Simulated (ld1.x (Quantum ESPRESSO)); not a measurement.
**Pseudopotential generation for samarium: ultrasoft, PBEsol**

Aim: build the potential from the settings below, then test how well it stands in for the atom: other configurations, scattering, ghost states and the plane-wave cutoff that it needs.

Method: ld1.x (Quantum ESPRESSO) 7.5, PBEsol, scalar-relativistic.

### Step 1. The atom and the settings

Typed settings, in words:

| Property | Result |
| --- | --- |
| element | samarium (Sm, Z = 62) |
| type | ultrasoft |
| frozen core | [Kr] |
| valence charge | 26 |
| reference configuration | 4d10 4f6 5s2 5p6 5d0 6s1.5 6p0 (charge +0.5) |
| partial waves | 5s (bound): rcut 2.65, rcutus 2.95 bohr; 6s (bound): rcut 2.65, rcutus 2.95 bohr; 5p (bound): rcut 2.30, rcutus 2.45 bohr; 6p (bound, empty): rcut 2.30, rcutus 2.45 bohr; 4d (bound): rcut 1.20, rcutus 1.30 bohr; 5d (bound, empty): rcut 1.20, rcutus 1.30 bohr; 4f (bound): rcut 1.30, rcutus 1.65 bohr; 4f channel at 1.2 Ry: rcut 1.30, rcutus 1.65 bohr |
| local potential | all-electron potential smoothed inside 1.95 bohr (lloc = -1) |
| core correction | not asked for |
| augmentation charge | PSQ, radius 0.90 bohr |

The nodes and maxima of the atom's own shells, from an earlier all-electron run, set the scale for the radii.

All-electron outer shells of the reference configuration (PBEsol, scalar-relativistic, ld1.x):

```tsv
shell	level (eV)	outermost node (bohr)	outermost maximum (bohr)
4s	-334.57	0.30	0.54
4p	-250.08	0.30	0.56
4d	-131.59	0.28	0.59
5s	-46.24	0.69	1.27
5p	-26.19	0.74	1.43
6s	-5.95	1.69	3.57
4f	-5.42	–	0.61
5d	-4.34	0.84	2.14
6p	-3.16	2.04	4.59
```

### Step 2. Generating the potential

Sm.in

```
 &input
   title='Sm', zed=62., rel=1, dft='PBESOL', iswitch=3,
   config='[Xe] 4f6 5d0 6s1.5 6p0',
   nld=4, rlderiv=3.20, eminld=-12.0, emaxld=5.0, deld=0.04
 /
 &inputp
   pseudotype=3, tm=.true., lloc=-1, rcloc=1.95,
   nlcc=.false.,
   which_augfun='PSQ', rmatch_augfun=0.90,
   file_pseudopw='Sm.UPF', file_wfcaegen='ae.wfc', file_wfcncgen='nc.wfc', file_beta='beta', file_chi='chi', file_wfcusgen='us.wfc'
 /
8
5S  1  0   2.00   0.00  2.65  2.95  0.0
6S  2  0   1.50   0.00  2.65  2.95  0.0
5P  2  1   6.00   0.00  2.30  2.45  0.0
6P  3  1   0.00   0.00  2.30  2.45  0.0
4D  3  2  10.00   0.00  1.20  1.30  0.0
5D  4  2   0.00   0.00  1.20  1.30  0.0
4F  4  3   6.00   0.00  1.30  1.65  0.0
4F  4  3   0.00   1.20  1.30  1.65  0.0
 &test
   configts(1)='4d10 4f6 5s2 5p6 5d0 6s1.5 6p0'
 /
```

Command:

```sh
ld1.x < Sm.in > Sm.out
```

Output in Sm.out (without the banner and most projector matrices):

```text
     Program LD1 v.7.5
     --------------------------- All-electron run ----------------------------

     Sm
     scalar relativistic calculation

     atomic number is 62.00
     dft =PBESOL   lsd =0 sic =0 latt =0  beta=0.20 tr2=1.0E-14
     Exchange-correlation= PBESOL
                           (   1   4  10   8   0   0   0)
     mesh =1259 r(mesh) =  99.27220 a.u. xmin = -7.00 dx = 0.01250
     1 Ry =  13.60569312 eV, c = 137.03599908

     n l     nl                  e(Ry)          e(Ha)          e(eV)
     1 0     1S 1( 2.00)     -3429.6757     -1714.8379    -46663.1156
     2 0     2S 1( 2.00)      -560.6428      -280.3214     -7627.9333
     2 1     2P 1( 6.00)      -500.1849      -250.0925     -6805.3623
     3 0     3S 1( 2.00)      -122.9836       -61.4918     -1673.2773
     3 1     3P 1( 6.00)      -104.0873       -52.0436     -1416.1796
     4 0     4S 1( 2.00)       -24.5907       -12.2953      -334.5728
     4 1     4P 1( 6.00)       -18.3807        -9.1904      -250.0825
     3 2     3D 1(10.00)       -78.4976       -39.2488     -1068.0145
     5 0     5S 1( 2.00)        -3.3988        -1.6994       -46.2432
     5 1     5P 1( 6.00)        -1.9246        -0.9623       -26.1851
     4 2     4D 1(10.00)        -9.6720        -4.8360      -131.5937
     4 3     4F 1( 6.00)        -0.3984        -0.1992        -5.4200
     5 2     5D 1( 0.00)        -0.3187        -0.1594        -4.3366
     6 0     6S 1( 1.50)        -0.4370        -0.2185        -5.9450
     6 1     6P 1( 0.00)        -0.2325        -0.1162        -3.1631

     final scf error:  4.8E-15 reached in  36 iterations

     Etot =  -20846.898767 Ry,  -10423.449384 Ha, -283636.507194 eV

     Ekin =   22284.057063 Ry,   11142.028532 Ha,  303190.041941 eV
     Encl =  -50746.382237 Ry,  -25373.191119 Ha, -690439.703825 eV
     Eh   =    8078.402558 Ry,    4039.201279 Ha,  109912.266129 eV
     Exc  =    -462.976151 Ry,    -231.488076 Ha,   -6299.111439 eV

     normalization and overlap integrals

     s(1S/1S) =  1.000000  <r> =   0.0227  <r2> =    0.0007  r(max) =   0.0144
     s(2S/2S) =  1.000000  <r> =   0.0970  <r2> =    0.0111  r(max) =   0.0819
     s(2P/2P) =  1.000000  <r> =   0.0855  <r2> =    0.0089  r(max) =   0.0662
     s(3S/3S) =  1.000000  <r> =   0.2550  <r2> =    0.0743  r(max) =   0.2341
     s(3P/3P) =  1.000000  <r> =   0.2534  <r2> =    0.0744  r(max) =   0.2283
     s(4S/4S) =  1.000000  <r> =   0.5793  <r2> =    0.3787  r(max) =   0.5408
     s(4P/4P) =  1.000000  <r> =   0.6134  <r2> =    0.4280  r(max) =   0.5615
     s(3D/3D) =  1.000000  <r> =   0.2310  <r2> =    0.0628  r(max) =   0.1869
     s(5S/5S) =  1.000000  <r> =   1.4093  <r2> =    2.2359  r(max) =   1.2654
     s(5P/5P) =  1.000000  <r> =   1.6592  <r2> =    3.1328  r(max) =   1.4339
     s(4D/4D) =  1.000000  <r> =   0.6709  <r2> =    0.5226  r(max) =   0.5903
     s(4F/4F) =  1.000000  <r> =   1.0126  <r2> =    1.4335  r(max) =   0.6129
     s(5D/5D) =  1.000000  <r> =   3.0251  <r2> =   11.1618  r(max) =   2.1391
     s(6S/6S) =  1.000000  <r> =   4.0806  <r2> =   18.7769  r(max) =   3.5711
     s(6P/6P) =  1.000000  <r> =   5.3576  <r2> =   32.4979  r(max) =   4.5853

     ------------------------ End of All-electron run ------------------------

     --------------------- Generating US pseudopotential ---------------------

      Generating local potential from pseudized AE potential:
      Matching radius rcloc =   1.9500

      Local pseudo, rcloc= 1.960 Estimated cut-off energy=     6.42 Ry
      Wfc-us  5S rcutus= 2.924  Estimated cut-off energy=     6.86 Ry
      Wfc-us  6S rcutus= 2.924  Estimated cut-off energy=    13.99 Ry
      Wfc-us  5P rcutus= 2.454  Estimated cut-off energy=    14.00 Ry
      Wfc-us  6P rcutus= 2.454  Estimated cut-off energy=    25.36 Ry
      Wfc-us  4D rcutus= 1.314  Estimated cut-off energy=    72.50 Ry
      Wfc-us  5D rcutus= 1.314  Estimated cut-off energy=    59.32 Ry
      Wfc-us  4F rcutus= 1.645  Estimated cut-off energy=    58.75 Ry
      Wfc-us  4F rcutus= 1.645  Estimated cut-off energy=    99.75 Ry

     Q pseudized with Bessel functions
     Expected ecutrho=     794.4421 due to l1=  3   l2=  3

     ------------------- End of pseudopotential generation -------------------

     [... the all-electron block is printed once more ...]


     Computing logarithmic derivative in   3.21117
     Computing logarithmic derivative in   3.21117
     Computing the partial wave expansion
     R is outside the sphere for l=    0 j= 0.00
     R is outside the sphere for l=    0 j= 0.00
     R is outside the sphere for l=    1 j= 0.00
     R is outside the sphere for l=    1 j= 0.00
     R is outside the sphere for l=    2 j= 0.00
     R is outside the sphere for l=    2 j= 0.00
     R is outside the sphere for l=    3 j= 0.00
     R is outside the sphere for l=    3 j= 0.00

     ---------------------- Testing the pseudopotential ----------------------

     Sm
     scalar relativistic calculation

     atomic number is 62.00   valence charge is 26.00
     dft =PBESOL   lsd =0 sic =0 latt =0  beta=0.20 tr2=1.0E-14
     mesh =1259 r(mesh) =  99.27220 xmin = -7.00 dx = 0.01250

     n l     nl             e AE (Ry)        e PS (Ry)    De AE-PS (Ry)
     3 2     4D   1(10.00)       -9.67196       -9.67194       -0.00002
     4 3     4F   1( 6.00)       -0.39836       -0.39834       -0.00002
     1 0     5S   1( 2.00)       -3.39882       -3.39880       -0.00002
     2 1     5P   1( 6.00)       -1.92457       -1.92455       -0.00002
     4 2     5D   1( 0.00)       -0.31873       -0.31872       -0.00001
     2 0     6S   1( 1.50)       -0.43695       -0.43695       -0.00000
     3 1     6P   1( 0.00)       -0.23249       -0.23248       -0.00000

     eps = 4.3E-15  iter =  7

     Etot =  -20846.898767 Ry,  -10423.449384 Ha, -283636.507194 eV
     Etotps =  -639.133325 Ry,    -319.566662 Ha,   -8695.851879 eV

     Ekin =      93.454957 Ry,      46.727479 Ha,    1271.519468 eV
     Encl =   -1215.524761 Ry,    -607.762380 Ha,  -16538.056878 eV
     Ehrt =     535.609065 Ry,     267.804532 Ha,    7287.332569 eV
     Ecxc =     -46.532123 Ry,     -23.266061 Ha,    -633.101780 eV
     Epseu=      -6.140463 Ry,      -3.070232 Ha,     -83.545259 eV

     ---------------------- End of pseudopotential test ----------------------
```

Run time: 3.1 s. Hardware: 1 thread of Intel Xeon Platinum 8488C, shared host. This counts the later configuration tests of the new file too.

All-electron and pseudo partial waves u(r) = r·R(r), from the program's wave files:

```
r (bohr)   4f AE   4f PS
   0.148  0.1664  0.0010
   0.295  0.6070  0.0146
   0.443  0.9086  0.0643
   0.590  1.0029  0.1650
   0.738  0.9739  0.3092
   0.885  0.8927  0.4597
   1.033  0.7961  0.5738
   1.180  0.7019  0.6195
   1.328  0.6150  0.5982
   1.475  0.5383  0.5377
   1.623  0.4708  0.4708
   1.770  0.4125  0.4125
   1.918  0.3618  0.3618
   2.065  0.3182  0.3182
   2.213  0.2804  0.2804
   2.360  0.2478  0.2478
   2.508  0.2195  0.2195
   2.655  0.1951  0.1951
   2.802  0.1739  0.1739
   2.950  0.1554  0.1554
   3.098  0.1392  0.1392
   3.245  0.1251  0.1251
   3.393  0.1126  0.1126
   3.540  0.1017  0.1017
   3.688  0.0919  0.0919
   3.835  0.0833  0.0833
```

### Step 3. Configuration tests

Sm.test.in

```
 &input
   title='Sm', zed=62., rel=1, dft='PBESOL', iswitch=2,
   config='[Xe] 4f6 5d0 6s1.5 6p0'
 /
 &test
   file_pseudo='Sm.UPF', nconf=8,
   configts(1)='4d10 4f6 5s2 5p6 5d0 6s1.5 6p0',
   configts(2)='4d10 4f6 5s2 5p6 5d0 6s2 6p0',
   configts(3)='4d10 4f6 5s2 5p6 5d0 6s1 6p0',
   configts(4)='4d10 4f6 5s2 5p6 5d0 6s0 6p0',
   configts(5)='4d10 4f5 5s2 5p6 5d0 6s2 6p0',
   configts(6)='4d10 4f6 5s2 5p5 5d0 6s2 6p0',
   configts(7)='4d10 4f6 5s1 5p6 5d0 6s2 6p0',
   configts(8)='4d10 4f6 5s2 5p6 5d0 6s1 6p1'
 /
```

Command:

```sh
ld1.x < Sm.test.in > Sm.test.out
```

Sm.test.out, the pseudopotential blocks, each with the warnings that came before it:

```text
     ---------------------- Testing the pseudopotential ----------------------

     Sm
     scalar relativistic calculation

     atomic number is 62.00   valence charge is 26.00
     dft =PBESOL   lsd =0 sic =0 latt =0  beta=0.20 tr2=1.0E-14
     mesh =1259 r(mesh) =  99.27220 xmin = -7.00 dx = 0.01250

     n l     nl             e AE (Ry)        e PS (Ry)    De AE-PS (Ry)
     3 2     4D   1(10.00)       -9.67196       -9.67194       -0.00002
     4 3     4F   1( 6.00)       -0.39836       -0.39834       -0.00002
     1 0     5S   1( 2.00)       -3.39882       -3.39880       -0.00002
     2 1     5P   1( 6.00)       -1.92457       -1.92455       -0.00002
     4 2     5D   1( 0.00)       -0.31873       -0.31872       -0.00001
     2 0     6S   1( 1.50)       -0.43695       -0.43695       -0.00000
     3 1     6P   1( 0.00)       -0.23249       -0.23248       -0.00000

     eps = 8.5E-15  iter =  6

     Etot =  -20846.898767 Ry,  -10423.449384 Ha, -283636.507194 eV
     Etotps =  -639.133324 Ry,    -319.566662 Ha,   -8695.851877 eV

     Ekin =      93.454957 Ry,      46.727479 Ha,    1271.519467 eV
     Encl =   -1215.524760 Ry,    -607.762380 Ha,  -16538.056872 eV
     Ehrt =     535.609064 Ry,     267.804532 Ha,    7287.332564 eV
     Ecxc =     -46.532123 Ry,     -23.266061 Ha,    -633.101780 eV
     Epseu=      -6.140463 Ry,      -3.070232 Ha,     -83.545257 eV

     ---------------------- End of pseudopotential test ----------------------

     Warning: n=3, l=2 expected 0 nodes, found 1
     ---------------------- Testing the pseudopotential ----------------------

     Sm
     [...]
     n l     nl             e AE (Ry)        e PS (Ry)    De AE-PS (Ry)
     3 2     4D   1(10.00)       -9.45841       -9.45854        0.00013
     4 3     4F   1( 6.00)       -0.18435       -0.18448        0.00013
     1 0     5S   1( 2.00)       -3.18243       -3.18259        0.00016
     2 1     5P   1( 6.00)       -1.70850       -1.70872        0.00022
     4 2     5D   1( 0.00)       -0.12488       -0.12497        0.00009
     2 0     6S   1( 2.00)       -0.26463       -0.26467        0.00004
     3 1     6P   1( 0.00)       -0.08758       -0.08760        0.00002

     eps = 4.7E-15  iter = 16

     Etot =  -20847.073605 Ry,  -10423.536802 Ha, -283638.885978 eV
     Etotps =  -639.308240 Ry,    -319.654120 Ha,   -8698.231726 eV
     dEtot_ae =      -0.174837 Ry
     dEtot_ps =      -0.174916 Ry,   Delta E=       0.000078 Ry

     [...]
     ---------------------- End of pseudopotential test ----------------------

     ---------------------- Testing the pseudopotential ----------------------

     Sm
     [...]
     n l     nl             e AE (Ry)        e PS (Ry)    De AE-PS (Ry)
     3 2     4D   1(10.00)       -9.90653       -9.90633       -0.00020
     4 3     4F   1( 6.00)       -0.63325       -0.63309       -0.00015
     1 0     5S   1( 2.00)       -3.63642       -3.63627       -0.00016
     2 1     5P   1( 6.00)       -2.16131       -2.16110       -0.00021
     4 2     5D   1( 0.00)       -0.53032       -0.53020       -0.00012
     2 0     6S   1( 1.00)       -0.61850       -0.61846       -0.00004
     3 1     6P   1( 0.00)       -0.38770       -0.38766       -0.00004

     eps = 6.4E-15  iter = 15

     Etot =  -20846.635299 Ry,  -10423.317650 Ha, -283632.922527 eV
     Etotps =  -638.869763 Ry,    -319.434882 Ha,   -8692.265944 eV
     dEtot_ae =       0.263468 Ry
     dEtot_ps =       0.263561 Ry,   Delta E=      -0.000093 Ry

     [...]
     ---------------------- End of pseudopotential test ----------------------

     ---------------------- Testing the pseudopotential ----------------------

     Sm
     [...]
     n l     nl             e AE (Ry)        e PS (Ry)    De AE-PS (Ry)
     3 2     4D   1(10.00)      -10.42998      -10.42887       -0.00111
     4 3     4F   1( 6.00)       -1.15663       -1.15616       -0.00048
     1 0     5S   1( 2.00)       -4.16597       -4.16612        0.00014
     2 1     5P   1( 6.00)       -2.68645       -2.68643       -0.00002
     4 2     5D   1( 0.00)       -0.99661       -0.99659       -0.00002
     2 0     6S   1( 0.00)       -1.00026       -1.00043        0.00017
     3 1     6P   1( 0.00)       -0.70976       -0.70976       -0.00000

     eps = 2.2E-15  iter = 21

     Etot =  -20845.827766 Ry,  -10422.913883 Ha, -283621.935477 eV
     Etotps =  -638.061952 Ry,    -319.030976 Ha,   -8681.275110 eV
     dEtot_ae =       1.071001 Ry
     dEtot_ps =       1.071373 Ry,   Delta E=      -0.000371 Ry

     [...]
     ---------------------- End of pseudopotential test ----------------------
```

4 tests gave no usable energy difference (4d10 4f5 5s2 5p6 5d0 6s2 6p0; 4d10 4f6 5s2 5p5 5d0 6s2 6p0; 4d10 4f6 5s1 5p6 5d0 6s2 6p0; 4d10 4f6 5s2 5p6 5d0 6s1 6p1); the test run stopped with "negative rho".

The tests as a table, with energies relative to 4d10 4f6 5s2 5p6 5d0 6s1.5 6p0. A star marks tests that logged a warning.

```csv
valence configuration,charge,ΔE all-electron (eV),error AE − PS (meV)
4d10 4f6 5s2 5p6 5d0 6s2 6p0 *,0,-2.379,+1.1
4d10 4f6 5s2 5p6 5d0 6s1 6p0,+1,3.585,-1.3
4d10 4f6 5s2 5p6 5d0 6s0 6p0,+2,14.572,-5.0
```

### Step 4. Does it scatter like the atom?

Taken from the files of the generation run. The phase is arctan(r·u′/u) with u = r·R, unwrapped, with energies in Ry. A pole is an energy at which the radial function vanishes at the test radius. The pseudo phase is shifted by a multiple of π to meet the all-electron one at the reference energy. Levels narrower than the energy grid can be missing from the poles. Left out: s, p, where the overlap operator is not positive , so their phases aren't trusted. The last column is the largest difference on the grid between −1 and +1 Ry.

```tsv
channel	radius (bohr)	reference (Ry)	poles AE	poles PS	window around the reference with phases within 0.05 rad (Ry)	largest difference near zero (rad)
d	3.21	-0.32	0.28, 4.82	0.29	below 1.7	0.006
f	3.21	-0.40	-0.36, 2.72	-0.36, 2.72	below 4.7	0.000
```

Phases (rad) along the scan:

| E (Ry) | d AE | d PS | f AE | f PS |
| --- | --- | --- | --- | --- |
| -12.00 | 1.480 | 1.480 | 1.482 | 1.482 |
| -11.52 | 1.478 | 1.478 | 1.480 | 1.480 |
| -11.04 | 1.476 | 1.476 | 1.478 | 1.478 |
| -10.56 | 1.474 | 1.474 | 1.476 | 1.476 |
| -10.08 | 1.471 | 1.471 | 1.474 | 1.474 |
| -9.60 | 1.469 | 1.469 | 1.472 | 1.472 |
| -9.12 | 1.466 | 1.466 | 1.470 | 1.470 |
| -8.64 | 1.463 | 1.463 | 1.467 | 1.467 |
| -8.16 | 1.460 | 1.460 | 1.464 | 1.464 |
| -7.68 | 1.456 | 1.456 | 1.461 | 1.461 |
| -7.20 | 1.452 | 1.452 | 1.457 | 1.457 |
| -6.72 | 1.448 | 1.448 | 1.454 | 1.454 |
| -6.24 | 1.443 | 1.443 | 1.450 | 1.450 |
| -5.76 | 1.437 | 1.437 | 1.445 | 1.445 |
| -5.28 | 1.431 | 1.431 | 1.440 | 1.440 |
| -4.80 | 1.423 | 1.423 | 1.434 | 1.434 |
| -4.32 | 1.414 | 1.414 | 1.427 | 1.427 |
| -3.84 | 1.404 | 1.404 | 1.419 | 1.419 |
| -3.36 | 1.391 | 1.391 | 1.409 | 1.409 |
| -2.88 | 1.373 | 1.374 | 1.398 | 1.398 |
| -2.40 | 1.350 | 1.350 | 1.384 | 1.384 |
| -1.92 | 1.315 | 1.316 | 1.365 | 1.365 |
| -1.44 | 1.255 | 1.255 | 1.339 | 1.339 |
| -0.96 | 1.111 | 1.111 | 1.296 | 1.296 |
| -0.48 | 0.236 | 0.237 | 1.055 | 1.055 |
| 0.00 | -1.399 | -1.398 | -1.910 | -1.910 |
| 0.48 | -1.638 | -1.636 | -2.110 | -2.110 |
| 0.96 | -1.765 | -1.760 | -2.765 | -2.765 |
| 1.44 | -1.928 | -1.910 | -4.104 | -4.104 |
| 1.92 | -2.363 | -2.268 | -4.509 | -4.508 |
| 2.40 | -3.760 | -3.514 | -4.653 | -4.653 |
| 2.88 | -4.366 | -4.289 | -4.738 | -4.737 |
| 3.36 | -4.539 | -4.499 | -4.811 | -4.810 |
| 3.84 | -4.621 | -4.592 | -4.902 | -4.900 |
| 4.32 | -4.673 | -4.647 | -5.087 | -5.078 |
| 4.80 | -4.711 | -4.685 | -5.905 | -5.821 |

### Step 5. Plane-wave convergence, by spherical Bessel functions

This step uses the generator's waves and projectors in a separate script. Basis: spherical Bessel functions vanishing at 20 bohr, q² up to the cutoff; potential fixed at the reference.

No cutoffs are read. The overlap operator is not positive in s, p (lowest eigenvalue -0.022), so the test is not defined there. The ghost test is not conclusive.

### Step 6. Summary of results

| quantity | value |
| --- | --- |
| cutoffs | not determined |
| bound ghosts | not determined |
| largest test error (AE − PS) | -5.0 meV, for 4d10 4f6 5s2 5p6 5d0 6s0 6p0 (4 tests unsolved) |
| largest phase difference near zero energy, channels read | 0.006 rad |
| lowest eigenvalue of the overlap (Bessel basis) | -0.022 (p) |
| density cutoff estimated by the generator | 794 Ry |

**Reading.** The overlap operator is not positive definite in s, p, so a plane-wave run would break down once the basis is large enough. The worst unpolarised test, 4d10 4f6 5s2 5p6 5d0 6s0 6p0, is off by 5.0 meV on 14.6 eV; by total energies transferability rates as good where solved. The test run broke off, so later configurations gave nothing; the verdict rests on few tests. No cutoffs are read. Ghosts could not be judged. Near zero energy the phases of the channels with partial waves that could be evaluated agree within 0.006 rad. These are tests on the free atom; a crystal test is still owed.
